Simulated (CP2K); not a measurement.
# Two attempts at CH6OSn (SMILES [CH3][SnH2][OH])

Wanted: energy and gradient of CH6OSn, MNDO.

Program for the calculation: CP2K 2026.2.

### 1 The molecule

CH6OSn has 9 atoms, charge 0, and is taken as a singlet. SMILES: `[CH3][SnH2][OH]`. Geometry: a GFN2-xTB relaxation, a rough one for these elements and not checked as a minimum.

Bond lengths: C1–Sn2 2.159 Å, Sn2–O3 1.957 Å, C1–H4 1.085 Å, C1–H5 1.083 Å, C1–H6 1.086 Å, Sn2–H7 1.688 Å, Sn2–H8 1.666 Å, O3–H9 0.954 Å. Some angles: C1–Sn2–O3 108.1°, C1–Sn2–H7 114.2°, C1–Sn2–H8 116.6°, O3–Sn2–H7 107.1°, O3–Sn2–H8 99.7°, Sn2–C1–H4 109.2°, Sn2–C1–H5 111.0°, Sn2–C1–H6 109.9°, Sn2–O3–H9 117.5°, H7–Sn2–H8 109.6°.

### 2 Try one

molecule.xyz reads:

```xyz
9

C     -0.658070     1.111080    -0.476590
Sn     0.419410    -0.746800    -0.258360
O      0.355350    -1.269730     1.626330
H     -1.670960     0.981630    -0.108950
H     -0.696410     1.418740    -1.513820
H     -0.171100     1.890330     0.101830
H      2.048020    -0.659040    -0.695250
H     -0.272260    -2.096360    -0.946990
H      0.646020    -0.629850     2.271810
```

gas.inp reads:

```
&GLOBAL
 PROJECT gas
 RUN_TYPE ENERGY_FORCE
 PRINT_LEVEL MEDIUM
&END GLOBAL

&FORCE_EVAL
 METHOD QS
 &DFT
  CHARGE 1
  MULTIPLICITY 1
  ! Quickstep
  &QS
   METHOD MNDO
   EPS_DEFAULT 1.0E-10
   &SE
    &COULOMB
     CUTOFF [angstrom] 50
     RC_RANGE [angstrom] 0
    &END COULOMB
    &EXCHANGE
     CUTOFF [angstrom] 50
     RC_RANGE [angstrom] 0
    &END EXCHANGE
   &END SE
  &END QS
  ! isolated system
  &POISSON
   PERIODIC NONE
   POISSON_SOLVER ANALYTIC
  &END POISSON
  &SCF
   SCF_GUESS ATOMIC
   EPS_SCF 1.0E-07
   MAX_SCF 80
   &DIAGONALIZATION
    ALGORITHM STANDARD
   &END DIAGONALIZATION
   &MIXING
    METHOD DIRECT_P_MIXING
    ALPHA 0.4
   &END MIXING
  &END SCF
  ! extra output
  &PRINT
   &MOMENTS
    PERIODIC F
    REFERENCE COM
    MAX_MOMENT 1
   &END MOMENTS
   &MO ON
    ENERGIES T
    OCCUPATION_NUMBERS T
    NDIGITS 6
    &EACH
     QS_SCF 0
    &END EACH
    ADD_LAST NUMERIC
   &END MO
   &HIRSHFELD OFF
   &END HIRSHFELD
  &END PRINT
 &END DFT
 ! structure
 &SUBSYS
  ! vacuum box
  &CELL
   ABC [angstrom] 15.7 16 15.8
   PERIODIC NONE
  &END CELL
  &TOPOLOGY
   COORD_FILE_NAME molecule.xyz
   COORD_FILE_FORMAT XYZ
   &CENTER_COORDINATES
   &END CENTER_COORDINATES
  &END TOPOLOGY
 &END SUBSYS
 ! extra output
 &PRINT
  &FORCES ON
  &END FORCES
 &END PRINT
&END FORCE_EVAL
```

On the command line:

```
$ OMP_NUM_THREADS=1 cp2k.psmp gas.inp > gas.out
```

Log:

```text
CP2K| version string:                                       CP2K version 2026.2
 CP2K| Input file name                                                   gas.inp

[... 33 lines left out ...]
 SEMIEMPIRICAL|                            Exchange Integral cutoff/taper values
 SEMIEMPIRICAL| Cutoff [a.u.]                                             94.486
 SEMIEMPIRICAL| Taper  [a.u.]                                             94.486
 SEMIEMPIRICAL| Range  [a.u.]                                              0.000

 *******************************************************************************
 *   ___                                                                       *
 *  /   \                                                                      *
 * [ABORT]                                                                     *
 *  \___/            Use the LSD option for an odd number of electrons         *
 *    |                                                                        *
 *  O/|                                                                        *
 * /| |                                                                        *
 * / \                                                   qs_environment.F:2033 *
 *******************************************************************************

 ===== Routine Calling Stack =====

            2 qs_init_subsys
            1 CP2K
```

It took 0.85 s on 1 thread of Intel Xeon 6975P-C (Granite Rapids), shared host; peak memory 0.17 GiB.

### 3 What went wrong

The program refused the input.

The log says `\___/            Use the LSD option for an odd number of electrons`. The fault: the electron count doesn't fit the spin or reference typed: an even count needs an odd multiplicity, an odd count an even one. To mend it: charge 0 in place of 1.

### 4 The mended input

molecule.xyz is that of step 2.

gas.inp reads:

```
&GLOBAL
  PROJECT gas
  RUN_TYPE ENERGY_FORCE
  PRINT_LEVEL MEDIUM
&END GLOBAL

&FORCE_EVAL
  METHOD QS
  &DFT
    CHARGE 0
    MULTIPLICITY 1
    &QS
      METHOD MNDO
      EPS_DEFAULT 1.0E-10
      &SE
        &COULOMB
          CUTOFF [angstrom] 50
          RC_RANGE [angstrom] 0
        &END COULOMB
        &EXCHANGE
          CUTOFF [angstrom] 50
          RC_RANGE [angstrom] 0
        &END EXCHANGE
      &END SE
    &END QS
    ! cluster boundary conditions
    &POISSON
      PERIODIC NONE
      POISSON_SOLVER ANALYTIC
    &END POISSON
    ! self-consistent field
    &SCF
      SCF_GUESS ATOMIC
      EPS_SCF 1.0E-07
      MAX_SCF 80
      &DIAGONALIZATION
        ALGORITHM STANDARD
      &END DIAGONALIZATION
      &MIXING
        METHOD DIRECT_P_MIXING
        ALPHA 0.4
      &END MIXING
    &END SCF
    &PRINT
      &MOMENTS
        PERIODIC F
        REFERENCE COM
        MAX_MOMENT 1
      &END MOMENTS
      &MO ON
        ENERGIES T
        OCCUPATION_NUMBERS T
        NDIGITS 6
        &EACH
          QS_SCF 0
        &END EACH
        ADD_LAST NUMERIC
      &END MO
      &HIRSHFELD OFF
      &END HIRSHFELD
    &END PRINT
  &END DFT
  &SUBSYS
    &CELL
      ABC [angstrom] 15.7 16 15.8
      PERIODIC NONE
    &END CELL
    &TOPOLOGY
      COORD_FILE_NAME molecule.xyz
      COORD_FILE_FORMAT XYZ
      &CENTER_COORDINATES
      &END CENTER_COORDINATES
    &END TOPOLOGY
  &END SUBSYS
  &PRINT
    &FORCES ON
    &END FORCES
  &END PRINT
&END FORCE_EVAL
```

On the command line:

```
$ OMP_NUM_THREADS=1 cp2k.psmp gas.inp > gas.out
```

Log:

```text
CP2K| version string:                                       CP2K version 2026.2
 CP2K| Input file name                                                   gas.inp

[... 190 lines left out ...]
  *** SCF run converged in    22 steps ***
[... 9 lines left out ...]
  Heat of formation [kcal/mol]:                               -17.83537691480889
[... 23 lines left out ...]
 SE_DIPOLE| Moment [a.u.]          -0.01547872      -0.84442749       0.45432385
[... 1 line left out ...]
 SE_DIPOLE| Derivative [a.u.]       0.00000000       0.00000000       0.00000000
[... 43 lines left out ...]
 -------------------------------------------------------------------------------
```

Run time: 0.93 s. Hardware: 1 thread of Intel Xeon 6975P-C (Granite Rapids), shared host; peak memory 0.19 GiB.

### 5 What came out

At MNDO:

| quantity | value |
| --- | --- |
| total energy | -23.13681 Eh |
| dipole moment | 2.44 D |
| HOMO energy | -10.78 eV |
| heat of formation | -17.8 kcal/mol |
| largest force on an atom | 1.597 eV/Å |

**Reading.** Mulliken charges run from -0.47 on O3 to +0.36 on Sn2. The largest force is 1.60 eV/Å: the shape isn't a stationary point for this species at this level.
